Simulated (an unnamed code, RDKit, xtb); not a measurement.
# C3H6NaO: from the formula to a structure

Given the formula C3H6NaO (odd number of electrons) and nothing else, which arrangement of the atoms is the most stable in the gas at 298.15 K, and what are its properties?

Plan: many cheap relaxations first (GFN2-xTB), then density-functional screening, relaxation at r2SCAN-D4/def2-SVP, vibrations and a final energy. The numbers are computed, not measured.

2 further runs of the same task are left out: 2 set aside as unsound or not needed.

### Step 1. Drawing up candidates

All bonding patterns within simple valence rules are listed by program: one Lewis structure each, at most two rings and one unusual centre or charged pair. O–O, O–halogen and N–halogen bonds and N–N–N chains are not drawn. That gives 32 candidates.

c012 [CH2]C[C@H](O)[Na]; c021 [O]CC[CH2][Na]; c027 C[CH]O[CH2][Na]; c080 OC[CH][CH2][Na]; c136 C[C](C)([O])[Na]; c157 CC[C](O)[Na]; c228 CO[CH][CH2][Na]; c268 C[C](C)[O][Na]; c275 CO[C](C)[Na]; c301 C[CH]C[O][Na]; c326 C[C@H]([O])[CH2][Na]; c328 C[C@H]([Na])[CH]O; c329 [CH2]CC[O][Na]; c331 OCC[CH][Na]; c332 C[CH][C@H](O)[Na]; c358 [CH2][C@H](O)[CH2][Na]; c366 [CH2]CO[CH2][Na]; c386 [CH2]O[C@H](C)[Na]; c401 COC[CH][Na]; c443 C[C@H](O)[CH][Na]; c466 [CH2]OC[CH2][Na]; c475 C[C](O)[CH2][Na]; c482 [CH2][C@H]([Na])CO; c495 CC[CH][O][Na]; c523 [CH2]C(C)[O][Na]; c542 [CH2][C@H]([Na])OC; c579 O[CH]C[CH2][Na]; c656 C[C@H]([Na])C[O]; c705 CC[C@H]([O])[Na]; c774 [CH2][C](C)(O)[Na]; c780 C[C]([Na])CO; c838 CCO[CH][Na].

Candidates are built by distance geometry, with a force field where one applies, in up to four conformers (letters a to d). 10 starts with atoms placed at random are added, to find patterns that the rules miss.

### Step 2. Cheap relaxation of all starts

All 88 starts are relaxed the same way. One of them, c157a (enumerated, embedded by distance geometry and UFF), in full:

File start.xyz:

```xyz
11
c157a
C     -1.941207     0.532885    -0.199614
C     -0.481086     0.992356    -0.038635
C      0.437104     0.146898    -0.887095
Na    -0.133680     0.472857    -3.048162
O      1.752207     0.581066    -0.704001
H     -2.265278     0.701844    -1.272121
H     -2.035109    -0.519118     0.057050
H     -2.564398     1.155486     0.467612
H     -0.193692     0.861885     1.075931
H     -0.395170     2.075478    -0.334532
H      2.307700     0.009677    -1.322476
```

Started as:

```
$ xtb start.xyz --gfn 2 --opt --uhf 1
```

The log of the run, shortened:

```text
* xtb version 6.7.1
[...]
          :  # basis functions                  26          :
[...]
          :  # electrons                        25          :
[...]
          :  Hamiltonian                  GFN2-xTB          :
[...]
          :  net charge                          0          :
          :  unpaired electrons                  1          :
[...]
   *** convergence criteria satisfied after 16 iterations ***
[...]
   *** GEOMETRY OPTIMIZATION CONVERGED AFTER 17 ITERATIONS ***
[...]
   *** convergence criteria satisfied after 4 iterations ***
[...]
         ::                     SUMMARY                     ::
         :::::::::::::::::::::::::::::::::::::::::::::::::::::
         :: total energy             -13.653698425772 Eh    ::
         :: gradient norm              0.000203577938 Eh/a0 ::
         :: HOMO-LUMO gap              0.547441300912 eV    ::
         ::.................................................::
         :: SCC energy               -13.790876726727 Eh    ::
         :: -> isotropic ES            0.045881123628 Eh    ::
         :: -> anisotropic ES         -0.000567458319 Eh    ::
         :: -> anisotropic XC          0.003778013962 Eh    ::
         :: -> dispersion             -0.004937768087 Eh    ::
         :: repulsion energy           0.137178300954 Eh    ::
         :: add. restraining           0.000000000000 Eh    ::
         :: total charge              -0.000000000000 e     ::
         :::::::::::::::::::::::::::::::::::::::::::::::::::::
[...]
        13        1.0000           -0.2260362              -6.1508 (HOMO)
        14        0.0000           -0.2059181              -5.6033 (LUMO)
[...]
     #   Z          covCN         q      C6AA      α(0)
     1   6          3.787    -0.100    22.432     6.746
     2   6          3.865    -0.043    21.301     6.563
     3   6          2.562    -0.174    32.596     9.333
     4  11          0.856     0.367    79.321    29.309
     5   8          1.674    -0.415    21.144     6.208
     6   1          0.930     0.008     2.918     2.671
     7   1          0.925     0.030     2.585     2.514
     8   1          0.925     0.026     2.644     2.543
     9   1          0.923     0.028     2.622     2.532
    10   1          0.923     0.012     2.864     2.647
    11   1          0.805     0.263     0.844     1.443
[...]
     #   Z sym  total        # sym  WBO       # sym  WBO       # sym  WBO
 ---------------------------------------------------------------------------
     1   6      3.996 --     2      1.019     8      0.987     7      0.984
                             6      0.969
     2   6      3.986 --     3      1.046     1      1.019    10      0.958
                             9      0.948
     3   6      2.910 --     5      1.130     2      1.046     4      0.680
     4  11      0.818 --     3      0.680
     5   8      2.149 --     3      1.130    11      0.917
     6   1      1.000 --     1      0.969
     7   1      0.999 --     1      0.984
     8   1      0.999 --     1      0.987
     9   1      0.999 --     2      0.948
    10   1      1.000 --     2      0.958
    11   1      0.931 --     5      0.917
[...]
molecular dipole:
                 x           y           z       tot (Debye)
 q only:       -0.472      -0.652      -1.711
   full:       -0.415      -0.232      -1.273       3.455
molecular quadrupole (traceless):
[...]
          | TOTAL ENERGY              -13.653698425772 Eh   |
          | GRADIENT NORM               0.000203577938 Eh/α |
          | HOMO-LUMO GAP               0.547441300912 eV   |
           -------------------------------------------------
[...]
```

### Step 3. The minima found

88 of the 88 relaxations converged; 18 ended on a minimum already found. 70 distinct structures remain, the lowest 22 here:

```tsv
label	start	SMILES after	spin	energy (kcal/mol)	note
c268b	drawn	[CH3][C]1([CH3])[O][Na]1 ‡	doublet	0.0	bonds changed
c495a	drawn	CC[CH][O][Na]	doublet	7.6	
c705a	drawn	CC[CH][O][Na]	doublet	7.6	bonds changed
c495b	drawn	CC[CH][O][Na]	doublet	7.8	
c705b	drawn	CC[CH][O][Na]	doublet	7.8	bonds changed
c705c	drawn	CC[CH][O][Na]	doublet	8.2	bonds changed
c495c	drawn	[CH3][CH2][CH]1[O][Na]1 ‡	doublet	11.4	
c475c	drawn	[CH3][C]1[CH2][Na][OH]1 ‡	doublet	27.2	bonds changed
c475b	drawn	[CH2][C]([CH3])[OH].[Na] ‡	doublet	27.5	fell apart
c523a	drawn	[CH2][CH]([CH3])[O][Na] ‡	doublet	31.5	
c326a	drawn	[CH3][CH]12[CH2][Na]1[O]2 ‡	doublet	31.8	bonds changed
c656a	drawn	[CH3][CH]1[CH2][O][Na]1 ‡	doublet	32.4	bonds changed
c328b	drawn	[CH3][CH][CH][OH].[Na] ‡	doublet	32.5	fell apart
c332b	drawn	[CH3][CH][CH][OH].[Na] ‡	doublet	32.6	fell apart
c027b	drawn	C[C@@H]1CO1.[Na]	doublet	33.0	fell apart
c021c	drawn	[CH2]1[CH2][Na]2[O][CH2]12 ‡	doublet	33.6	bonds changed
c332a	drawn	[CH3][CH][CH][OH].[Na] ‡	doublet	33.9	fell apart
c656b	drawn	[CH3][CH]1[CH2][O][Na]1 ‡	doublet	33.9	bonds changed
c326c	drawn	[CH3][CH]1[CH2][Na][O]1 ‡	doublet	34.3	bonds changed
c328a	drawn	[CH3][CH]([Na])[CH][OH] ‡	doublet	35.3	
c301b	drawn	C[CH]C[O][Na]	doublet	35.3	
c228c	drawn	[CH2][CH][O][CH3].[Na] ‡	doublet	35.3	fell apart
```

‡ marks the bonded skeleton alone, with all bonds drawn single: no Lewis structure was assigned that passes a check against the bond lengths.

GFN2-xTB has no spin polarisation, so it can't rank spin states and is rough for open shells.

### Step 4. Second filter: single points

A choice of the minima (the low ones first, few conformers of a pattern, up to a cap) and the lowest that fell apart get a single point at r2SCAN-D4/def2-SVP on the tight-binding geometry, and one at HF/STO-3G for comparison. Within 25 kcal/mol but not screened, among others: c495b, c705b, c705c. The first, c268b:

File input.yaml:

```yaml
crystal:
  periodic: [false, false, false]
  atoms:
    - symbol: C
      position_ang: [-0.921910, -0.374663, 0.659380]
    - symbol: C
      position_ang: [-1.010983, 1.098991, 0.418123]
    - symbol: C
      position_ang: [0.284298, 1.843982, 0.488328]
    - symbol: Na
      position_ang: [-1.356315, 1.094958, -2.161448]
    - symbol: O
      position_ang: [-1.956970, 1.558642, -0.288706]
    - symbol: H
      position_ang: [-1.907397, -0.789831, 0.854932]
    - symbol: H
      position_ang: [-0.532121, -0.863010, -0.265601]
    - symbol: H
      position_ang: [-0.254752, -0.619577, 1.481107]
    - symbol: H
      position_ang: [0.905684, 1.515941, 1.316856]
    - symbol: H
      position_ang: [0.105549, 2.913348, 0.568647]
    - symbol: H
      position_ang: [0.845502, 1.669525, -0.460786]
basis:
  gaussian:
    orbitals: def2-SVP
magnetization:
  spin_polarized: true
  initial_magnetization: 1
hamiltonian:
  xc: {name: r2SCAN}
  dispersion: d4
scf:
  lower_state_search: off
```

Started as:

```
$ dft run input.yaml --threads 2 --pin off --max-ram 4350MiB --events-out events.jsonl --progress --plain --runs-dir runs
```

The log of the run, shortened:

```text
Warning: RAYON_NUM_THREADS=2 ignored (pool sized by the plan → 2); use --threads N
Functional definition: r2SCAN
  name "r2SCAN"
[...]
1140 factors; their error is unknown
[...]
mean field -9662.40994467 eV, -355.0870160499 hartree, gradient 5.0e-6 eV, S^2 0.755794; 0 other end points of the search recorded, 0 dependent functions left out
reference -9662.40997967 eV, -355.0870173363 hartree; 22, 21 occupied and 79, 80 virtual orbitals, 1140 factors
Total energy: -9662.46054556 eV, -355.0888755982 hartree
Checks for a lower state left out: stability, starts, cluster_reference, orbital_swaps, neighbouring_geometries, increment
```

It took 4.2 s on 2 threads of Arm Neoverse V1, shared host.

Relative energies in kcal/mol, each column from its lowest structure that stays in one piece:

```tsv
label	SMILES	spin	GFN2-xTB	HF/STO-3G	r2SCAN-D4/def2-SVP
c268b	[CH3][C]1([CH3])[O][Na]1 ‡	doublet	0.0	5.7	0.0
c495a	CC[CH][O][Na]	doublet	7.6	13.1	2.9
c705a	CC[CH][O][Na]	doublet	7.6	14.8	3.3
c495c	[CH3][CH2][CH]1[O][Na]1 ‡	doublet	11.4	0.0	9.3
c475b	[CH2][C]([CH3])[OH].[Na] ‡	doublet	27.5	100.9	17.3
```

‡ marks the bonded skeleton alone, with all bonds drawn single: no Lewis structure was assigned that passes a check against the bond lengths.

### Step 5. Relaxing the best candidates

4 candidates are relaxed at r2SCAN-D4/def2-SVP (chosen among the lowest in one piece). The first, c268b:

File input.yaml:

```yaml
crystal:
  periodic: [false, false, false]
  atoms:
    - {symbol: C, position_ang: [-0.921910, -0.374663, 0.659380]}
    - {symbol: C, position_ang: [-1.010983, 1.098991, 0.418123]}
    - {symbol: C, position_ang: [0.284298, 1.843982, 0.488328]}
    - {symbol: Na, position_ang: [-1.356315, 1.094958, -2.161448]}
    - {symbol: O, position_ang: [-1.956970, 1.558642, -0.288706]}
    - {symbol: H, position_ang: [-1.907397, -0.789831, 0.854932]}
    - {symbol: H, position_ang: [-0.532121, -0.863010, -0.265601]}
    - {symbol: H, position_ang: [-0.254752, -0.619577, 1.481107]}
    - {symbol: H, position_ang: [0.905684, 1.515941, 1.316856]}
    - {symbol: H, position_ang: [0.105549, 2.913348, 0.568647]}
    - {symbol: H, position_ang: [0.845502, 1.669525, -0.460786]}
basis:
  gaussian:
    orbitals: def2-SVP
magnetization:
  spin_polarized: true
  initial_magnetization: 1
hamiltonian:
  xc: r2scan
  dispersion: d4
relax:
  f_tol: 0.003
```

Started as:

```
$ dft run input.yaml --threads 2 --pin off --max-ram 4350MiB --events-out events.jsonl --progress --plain --runs-dir runs
```

The log of the run, shortened:

```text
Warning: RAYON_NUM_THREADS=2 ignored (pool sized by the plan → 2); use --threads N
[...]
Functional definition: r2SCAN
  name "r2SCAN"
[...]
1140 factors; their error is unknown
[...]
mean field -9662.40994467 eV, -355.0870160499 hartree, gradient 3.5e-5 eV, S^2 0.755794; 1 other end points of the search recorded, 0 dependent functions left out
[...]
reference -9662.40997967 eV, -355.0870173363 hartree; 22, 21 occupied and 79, 80 virtual orbitals, 1140 factors
relax step   1: F+E_penalty+E_count = -9662.46051055 eV  Δ(F+E_penalty+E_count) = +0.000e0 eV  max|allowed force component| = 1.143e0 eV/Å  Δτ_max = 0.0000 Å  (88 SCF iters, accepted)
[...]
relax step   5: F+E_penalty+E_count = -9662.71732618 eV  Δ(F+E_penalty+E_count) = -3.091e-2 eV  max|allowed force component| = 1.877e-1 eV/Å  Δτ_max = 0.1968 Å  (42 SCF iters, accepted)
[...]
Atom 1 at    -0.825997     0.985083     0.237318 Å, force     0.000530    -0.000227     0.001124 eV/Å
Atom 2 at     0.364848     1.838009     0.563283 Å, force    -0.001451    -0.000752    -0.000662 eV/Å
Atom 3 at    -2.230469     1.525897    -2.688063 Å, force     0.000095    -0.000116    -0.000324 eV/Å
Atom 4 at    -1.672221     1.381979    -0.592463 Å, force    -0.000212     0.000212     0.000306 eV/Å
Atom 5 at    -1.907600    -0.784167     0.796174 Å, force    -0.000375     0.000025     0.000085 eV/Å
Atom 6 at    -0.347087    -1.080375     0.003025 Å, force     0.000678    -0.000362    -0.000425 eV/Å
Atom 7 at    -0.367890    -0.561291     1.706891 Å, force     0.000293    -0.000251     0.000515 eV/Å
Atom 8 at     0.810331     1.604213     1.541113 Å, force     0.000401    -0.000070     0.000538 eV/Å
Atom 9 at     0.098918     2.903557     0.513805 Å, force    -0.000261     0.000385     0.000061 eV/Å
Atom 10 at     1.146547     1.664697    -0.207121 Å, force     0.000626    -0.000394    -0.000416 eV/Å
Dipole moment:     0.172693    -0.057664     0.474383 e Å
```

Run time: 2.5 min. Hardware: 2 threads of Arm Neoverse V1, shared host.

Energy change by step (eV): 0.0000, -0.1071, -0.1876, -0.2259, -0.2568, -0.2823, -0.2957, -0.3003, -0.3021, -0.3023, -0.3025, -0.3025, -0.3026, -0.3026, -0.3027, -0.3027.

After the run. Bond lengths: C1–C2 1.501 Å, C2–C3 1.501 Å, C2–O5 1.250 Å, Na4–O5 2.173 Å, C1–H6 1.099 Å, C1–H7 1.111 Å, C1–H8 1.100 Å, C3–H9 1.100 Å, C3–H10 1.099 Å, C3–H11 1.111 Å. Some angles: C1–C2–C3 119.1°, C1–C2–O5 120.1°, C3–C2–O5 120.1°, C2–O5–Na4 146.6°, C2–C1–H6 110.4°, C2–C1–H7 108.6°, C2–C1–H8 113.2°, C2–C3–H9 113.2°, C2–C3–H10 110.4°, C2–C3–H11 108.6°.

### Step 6. Ranking at r2SCAN-D4/def2-SVP

```tsv
label	spin	r2SCAN-D4/def2-SVP (kcal/mol)	r2SCAN-D4/def2-SVP, relaxed (kcal/mol)	time	note
c268b	doublet	0.0	0.0	2.5 min	rearranged to [CH3][C]([CH3])[O][Na] ‡
c705a	doublet	3.3	7.7	7.4 min	same minimum as c495a
c495a	doublet	2.9	7.7	4.2 min	
c495c	doublet	9.3	10.9	3.5 min
```

‡ marks the bonded skeleton alone, with all bonds drawn single: no Lewis structure was assigned that passes a check against the bond lengths.

c268b: Bond lengths: C1–C2 1.501 Å, C2–C3 1.501 Å, C2–O5 1.250 Å, Na4–O5 2.173 Å, C1–H6 1.099 Å, C1–H7 1.111 Å, C1–H8 1.100 Å, C3–H9 1.100 Å, C3–H10 1.099 Å, C3–H11 1.111 Å. Some angles: C1–C2–C3 119.1°, C1–C2–O5 120.1°, C3–C2–O5 120.1°, C2–O5–Na4 146.6°, C2–C1–H6 110.4°, C2–C1–H7 108.6°, C2–C1–H8 113.2°, C2–C3–H9 113.2°, C2–C3–H10 110.4°, C2–C3–H11 108.6°.

c705a: Bond lengths: C1–C2 1.523 Å, C2–C3 1.498 Å, C3–O5 1.250 Å, Na4–O5 2.153 Å, C1–H6 1.102 Å, C1–H7 1.100 Å, C1–H8 1.102 Å, C2–H9 1.114 Å, C2–H10 1.107 Å, C3–H11 1.116 Å. Some angles: C1–C2–C3 114.1°, C2–C3–O5 122.6°, C3–O5–Na4 152.2°, C1–C2–H9 110.7°, C1–C2–H10 111.4°, C3–C2–H9 107.1°, C3–C2–H10 108.7°, C2–C1–H6 111.2°, C2–C1–H7 111.5°, C2–C1–H8 111.2°.

c495a: Bond lengths: C1–C2 1.523 Å, C2–C3 1.498 Å, C3–O5 1.250 Å, Na4–O5 2.153 Å, C1–H6 1.100 Å, C1–H7 1.102 Å, C1–H8 1.102 Å, C2–H9 1.107 Å, C2–H10 1.114 Å, C3–H11 1.116 Å. Some angles: C1–C2–C3 114.0°, C2–C3–O5 122.6°, C3–O5–Na4 152.3°, C1–C2–H9 111.4°, C1–C2–H10 110.8°, C3–C2–H9 108.7°, C3–C2–H10 107.1°, C2–C1–H6 111.5°, C2–C1–H7 111.2°, C2–C1–H8 111.2°.

c495c: Bond lengths: C1–C2 1.522 Å, C2–C3 1.504 Å, C3–O5 1.257 Å, Na4–O5 2.178 Å, C1–H6 1.104 Å, C1–H7 1.100 Å, C1–H8 1.100 Å, C2–H9 1.104 Å, C2–H10 1.113 Å, C3–H11 1.117 Å. Some angles: C1–C2–C3 114.1°, C2–C3–O5 122.8°, C3–O5–Na4 100.5°, C1–C2–H9 112.1°, C1–C2–H10 109.5°, C3–C2–H9 109.0°, C3–C2–H10 106.7°, C2–C1–H6 110.7°, C2–C1–H7 111.4°, C2–C1–H8 110.6°.

### Step 7. Harmonic analysis of the finalists

The lowest few in one piece go on as finalists. Harmonic vibrations at r2SCAN-D4/def2-SVP test each finalist and give the zero-point energy and the thermal terms. The first, c268b:

File input.yaml:

```yaml
crystal:
  periodic: [false, false, false]
  atoms:
    - {symbol: C, position_ang: [-0.868795, -0.429297, 0.736869]}
    - {symbol: C, position_ang: [-0.825997, 0.985083, 0.237318]}
    - {symbol: C, position_ang: [0.364848, 1.838009, 0.563283]}
    - {symbol: Na, position_ang: [-2.230469, 1.525897, -2.688063]}
    - {symbol: O, position_ang: [-1.672221, 1.381979, -0.592463]}
    - {symbol: H, position_ang: [-1.907600, -0.784167, 0.796174]}
    - {symbol: H, position_ang: [-0.347087, -1.080375, 0.003025]}
    - {symbol: H, position_ang: [-0.367890, -0.561291, 1.706891]}
    - {symbol: H, position_ang: [0.810331, 1.604213, 1.541113]}
    - {symbol: H, position_ang: [0.098918, 2.903557, 0.513805]}
    - {symbol: H, position_ang: [1.146547, 1.664697, -0.207121]}
basis:
  gaussian: {orbitals: def2-SVP}
phonons: {}
hamiltonian: {xc: {name: r2SCAN}, dispersion: d4}
magnetization: {spin_polarized: true, initial_magnetization: 1}
scf: {lower_state_search: "off"}
```

Started as:

```
$ dft run input.yaml --threads 2 --pin off --max-ram 4350MiB --events-out events.jsonl --progress --plain --runs-dir runs
```

The log of the run, shortened:

```text
Warning: RAYON_NUM_THREADS=2 ignored (pool sized by the plan → 2); use --threads N
Functional definition: r2SCAN
  name "r2SCAN"
[...]
1140 factors; their error is unknown
[...]
mean field -9662.71194905 eV, -355.0981145060 hartree, gradient 7.2e-7 eV, S^2 0.753827; 0 other end points of the search recorded, 0 dependent functions left out
[...]
reference -9662.71198689 eV, -355.0981158966 hartree; 22, 21 occupied and 79, 80 virtual orbitals, 1140 factors
[...]
1140 factors; their error is unknown
[...]
mean field -9662.71177385 eV, -355.0981080678 hartree, gradient 1.6e-6 eV, S^2 0.753833; 0 other end points of the search recorded, 0 dependent functions left out
[...]
reference -9662.71181169 eV, -355.0981094582 hartree; 22, 21 occupied and 79, 80 virtual orbitals, 1140 factors
[...]
1140 factors; their error is unknown
[...]
Atom 5 at    -1.907600    -0.784167     0.796174 Å, force    -0.000379     0.000028     0.000089 eV/Å
Atom 6 at    -0.347087    -1.080375     0.003025 Å, force     0.000674    -0.000364    -0.000409 eV/Å
Atom 7 at    -0.367890    -0.561291     1.706891 Å, force     0.000287    -0.000243     0.000510 eV/Å
Atom 8 at     0.810331     1.604213     1.541113 Å, force     0.000407    -0.000071     0.000555 eV/Å
Atom 9 at     0.098918     2.903557     0.513805 Å, force    -0.000259     0.000380     0.000064 eV/Å
Atom 10 at     1.146547     1.664697    -0.207121 Å, force     0.000646    -0.000389    -0.000425 eV/Å
Dipole moment:     0.172710    -0.057676     0.474381 e Å
Vibrations: 12.46 66.17 77.53 112.45 254.55 401.82 449.78 514.83 799.43 859.91 933.88 1021.15 1055.14 1244.68 1347.58 1354.59 1418.47 1421.48 1444.10 1454.44 1568.53 2962.36 2965.06 3095.59 3098.68 3161.71 3165.60 cm⁻¹, zero-point energy 2.247956 eV
Checks for a lower state left out: stability, starts, cluster_reference, orbital_swaps, neighbouring_geometries, increment
```

It took 4.1 min on 2 threads of Arm Neoverse V1, shared host.

### Step 8. Zero-point energy and free-energy terms

At 298.15 K and 1 atm, ideal gas, rigid rotor and harmonic oscillator:

```tsv
label	SMILES	spin	point group	lowest mode (cm⁻¹)	zero-point (kcal/mol)	G − E (kcal/mol)
c268b	[CH3][C]([CH3])[O][Na] ‡	doublet	Cs	12	51.8	30.0
c495a	[CH3][CH2][CH][O][Na] ‡	doublet	C1	39	52.2	31.2
c495c	[CH3][CH2][CH]1[O][Na]1 ‡	doublet	C1	33	52.3	31.5
```

Chiral structures get −RT ln 2 for their mirror image.

‡ marks the bonded skeleton alone, with all bonds drawn single: no Lewis structure was assigned that passes a check against the bond lengths.

### Step 9. Energies at the top level

Each finalist gets a single point at CCSD(T)/def2-SVP + MP2/def2-TZVPP - MP2/def2-SVP.

c268b, CCSD(T)/def2-SVP:

Edit input.yaml of step 7 so:

```diff
@@ -15,6 +15,11 @@
 basis:
-  gaussian: {orbitals: def2-SVP}
-phonons: {}
-hamiltonian: {xc: {name: r2SCAN}, dispersion: d4}
-magnetization: {spin_polarized: true, initial_magnetization: 1}
-scf: {lower_state_search: "off"}
+  gaussian:
+    orbitals: def2-SVP
+magnetization:
+  spin_polarized: true
+  initial_magnetization: 1
+correlation:
+  method: ccsd_t
+  frozen_orbitals: {O: 1, H: 0, C: 1, Na: 1}
+scf:
+  omitted_lower_state_checks: [cluster_reference]
```

Started as:

```
$ dft run input.yaml --threads 2 --pin off --max-ram 4350MiB --events-out events.jsonl --progress --plain --runs-dir runs
```

The log of the run, shortened:

```text
Warning: RAYON_NUM_THREADS=2 ignored (pool sized by the plan → 2); use --threads N
Functional definition: HF
  name "HF"
[...]
1015 factors; integrals over basis functions are off by at most 1.4e-3 eV
[...]
mean field -9622.37294612 eV, -353.6156834913 hartree, gradient 2.5e-6 eV, S^2 0.750201; 5 other end points of the search recorded, 0 dependent functions left out
5 core orbitals not correlated: weight in the atoms' cores, before any rotation towards them, 1.000 or more for the frozen orbitals, at most 0.000 for the correlated occupied ones
reference -9622.37294612 eV, -353.6156834913 hartree; 17, 16 occupied and 79, 80 virtual orbitals, 1015 factors
second order -16.41391878 eV of doubles, -0.00000000 eV of singles
cycle   1  -16.89846361 eV  change   -4.8e-1 eV  update   1.1e-1
[...]
cycle  12  -17.51201665 eV  change   -7.8e-6 eV  update   2.5e-5
perturbative correction -0.55788256 eV, -0.0205018058 hartree
Total energy: -9640.44284533 eV, -354.2797400389 hartree
Checks for a lower state left out: cluster_reference
```

Wall time 56 s (2 threads of Arm Neoverse V1, shared host); peak memory 1.1 GiB.

(Part 1 of 2 ends here.)
